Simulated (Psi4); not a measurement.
# CH5BFN (SMILES CB(N)F) at HF/aug-pcseg-3 (density fitting, sweep point 4)

Aim: the vertical ionisation energy of CH5BFN at HF/aug-pcseg-3 (density fitting, sweep point 4), from 2 runs. 

The results are computed with Psi4 1.11.

### 1 The system as given

CH5BFN: 9 atoms, total charge 0, spin state singlet. SMILES: `CB(N)F`. Geometry: relaxed at PBE0-D4/def2-TZVP.

Bond lengths: C1–B2 1.566 Å, B2–N3 1.396 Å, B2–F4 1.347 Å, C1–H5 1.094 Å, C1–H6 1.091 Å, C1–H7 1.094 Å, N3–H8 1.006 Å, N3–H9 1.003 Å. Some angles: C1–B2–N3 124.5°, C1–B2–F4 118.6°, N3–B2–F4 116.9°, B2–C1–H5 110.2°, B2–C1–H6 113.8°, B2–C1–H7 110.2°, B2–N3–H8 122.4°, B2–N3–H9 123.0°, H5–C1–H6 108.1°, H5–C1–H7 106.2°.

### 2 A single-point energy at HF/aug-pcseg-3 (density fitting, sweep point 4)

File input.inp:

```
memory 1.6 GB

molecule mol {
  C     -0.428400     0.964700    -0.539000
  B      0.098200    -0.482300    -0.251400
  N      0.546200    -0.928100     0.993800
  F      0.128500    -1.370900    -1.263800
  H      0.176600     1.438400    -1.318100
  H     -0.424000     1.616300     0.336600
  H     -1.450400     0.924300    -0.928000
  H      0.878700    -1.865200     1.143700
  H      0.563100    -0.343500     1.809000
  symmetry c1
}

set globals {
  basis aug-pcseg-3
  reference rhf
  puream true
  scf_type df
}

energy("hf")
```

On the command line:

```
psi4 -n 1 input.inp input.out
```

input.out:

```text
[...]
  Running in c1 symmetry.
[...]
  Nuclear repulsion =  113.110033156829431
[...]
  Multiplicity = 1
[...]
  Nalpha       = 16
  Nbeta        = 16
[...]
    Number of basis functions: 585
[...]
   @DF-RHF iter   1:  -219.38861971118368   -9.14389e-01   1.10546e-03 ADIIS/DIIS
[...]
   @DF-RHF iter   7:  -219.58138093393930   -2.69792e-07   3.02982e-07 DIIS
[...]
    Orbital Energies [Eh]
    ---------------------
    Doubly Occupied:
       1A    -26.265128     2A    -15.550093     3A    -11.195139
       4A     -7.634330     5A     -1.580289     6A     -1.164143
       7A     -0.948607     8A     -0.756615     9A     -0.690580
      10A     -0.684071    11A     -0.651696    12A     -0.617970
      13A     -0.545499    14A     -0.541332    15A     -0.488164
      16A     -0.435675
[...]
  @DF-RHF Final Energy:  -219.58138093393930
   => Energetics <=
    Nuclear Repulsion Energy =            113.1100331568294308
    One-Electron Energy =                -525.8842605815593743
    Two-Electron Energy =                 193.1928464907906289
    Total Energy =                       -219.5813809339393003
[...]
 Multipole Moments:
 ------------------------------------------------------------------------------------
     Multipole            Electronic (a.u.)      Nuclear  (a.u.)        Total (a.u.)
 ------------------------------------------------------------------------------------
 L = 1.  Multiply by 2.5417464519 to convert [e a0] to [Debye]
 Dipole X            :          0.8394405           -0.7199920            0.1194485
 Dipole Y            :         -4.5689153            4.8304583            0.2615430
 Dipole Z            :         -2.4244941            3.2415975            0.8171034
 Magnitude           :                                                    0.8662163
[...]
```

It took 16 s on 1 thread of Intel Xeon Platinum 8259CL at 2.50GHz (Skylake/Cascade Lake), shared host; peak memory 1.3 GiB.

### 3 The doublet cation

File job.in:

```
memory 1600 mb

molecule {
  1 2
  C     -0.428400     0.964700    -0.539000
  B      0.098200    -0.482300    -0.251400
  N      0.546200    -0.928100     0.993800
  F      0.128500    -1.370900    -1.263800
  H      0.176600     1.438400    -1.318100
  H     -0.424000     1.616300     0.336600
  H     -1.450400     0.924300    -0.928000
  H      0.878700    -1.865200     1.143700
  H      0.563100    -0.343500     1.809000
  symmetry c1
}

set basis aug-pcseg-3
set reference uhf
set puream true
set scf_type df
set maxiter 100

E = energy("scf")
```

On the command line:

```
psi4 -n 1 job.in job.out
```

job.out:

```text
[...]
  Running in c1 symmetry.
[...]
  Nuclear repulsion =  113.110033156829431
[...]
  Multiplicity = 2
[...]
  Nalpha       = 16
  Nbeta        = 15
[...]
    Number of basis functions: 585
[...]
   @DF-UHF iter   1:  -219.08320502044484   -6.08974e-01   8.68486e-04 ADIIS/DIIS
[...]
   @DF-UHF iter   9:  -219.23208298226993   -3.54271e-07   2.68365e-07 DIIS
[...]
   @S^2 Observed:                7.586157369E-01
[...]
    Orbital Energies [Eh]
    ---------------------
    Alpha Occupied:
       1A    -26.501082     2A    -15.976325     3A    -11.391486
       4A     -7.913992     5A     -1.811802     6A     -1.589513
       7A     -1.156665     8A     -1.076119     9A     -1.052794
      10A     -0.946984    11A     -0.937107    12A     -0.870709
      13A     -0.861481    14A     -0.735899    15A     -0.733302
      16A     -0.712851
    Alpha Virtual:
      17A     -0.130431    18A     -0.088712    19A     -0.087522
      20A     -0.078133    21A     -0.062866    22A     -0.054337
      23A     -0.051318    24A     -0.049399    25A     -0.049264
[...]
  @DF-UHF Final Energy:  -219.23208298226993
   => Energetics <=
    Nuclear Repulsion Energy =            113.1100331568294308
    One-Electron Energy =                -517.3017344879651773
    Two-Electron Energy =                 184.9596183488658028
    Total Energy =                       -219.2320829822699295
  UHF NO Occupations:
  HONO-2 :   14  A 1.9992243
  HONO-1 :   15  A 1.9971827
  HONO-0 :   16  A 1.0000000
  LUNO+0 :   17  A 0.0028173
  LUNO+1 :   18  A 0.0007757
[...]
 Multipole Moments:
 ------------------------------------------------------------------------------------
     Multipole            Electronic (a.u.)      Nuclear  (a.u.)        Total (a.u.)
 ------------------------------------------------------------------------------------
 L = 1.  Multiply by 2.5417464519 to convert [e a0] to [Debye]
 Dipole X            :          1.3637492           -0.7199920            0.6437572
 Dipole Y            :         -4.8931501            4.8304583           -0.0626918
 Dipole Z            :         -0.7148768            3.2415975            2.5267207
 Magnitude           :                                                    2.6081930
[...]
```

Wall time 21 s (1 thread of Intel Xeon Platinum 8259CL at 2.50GHz (Skylake/Cascade Lake), shared host); peak memory 1.3 GiB.

### 4 What came out

At HF/aug-pcseg-3 (density fitting, sweep point 4):

```
                                          quantity          value
                      singlet CH5BFN: total energy  -219.58138 Eh
                     singlet CH5BFN: dipole moment         2.20 D
                       singlet CH5BFN: HOMO energy      -11.86 eV
                       singlet CH5BFN: LUMO energy        0.40 eV
                     singlet CH5BFN: HOMO–LUMO gap       12.25 eV
                      doublet cation: total energy  -219.23208 Eh
doublet cation: HOMO energy (highest over α and β)      -19.36 eV
 doublet cation: LUMO energy (lowest over α and β)       -7.76 eV
                              doublet cation: ⟨S²⟩          0.759
vertical ionisation energy (to the doublet cation)       9.505 eV
```

What this shows: Removing an electron at fixed nuclei costs 9.50 eV (917 kJ/mol). −ε(HOMO) before ionisation, 11.86 eV, is 2.35 eV above this ionisation energy.
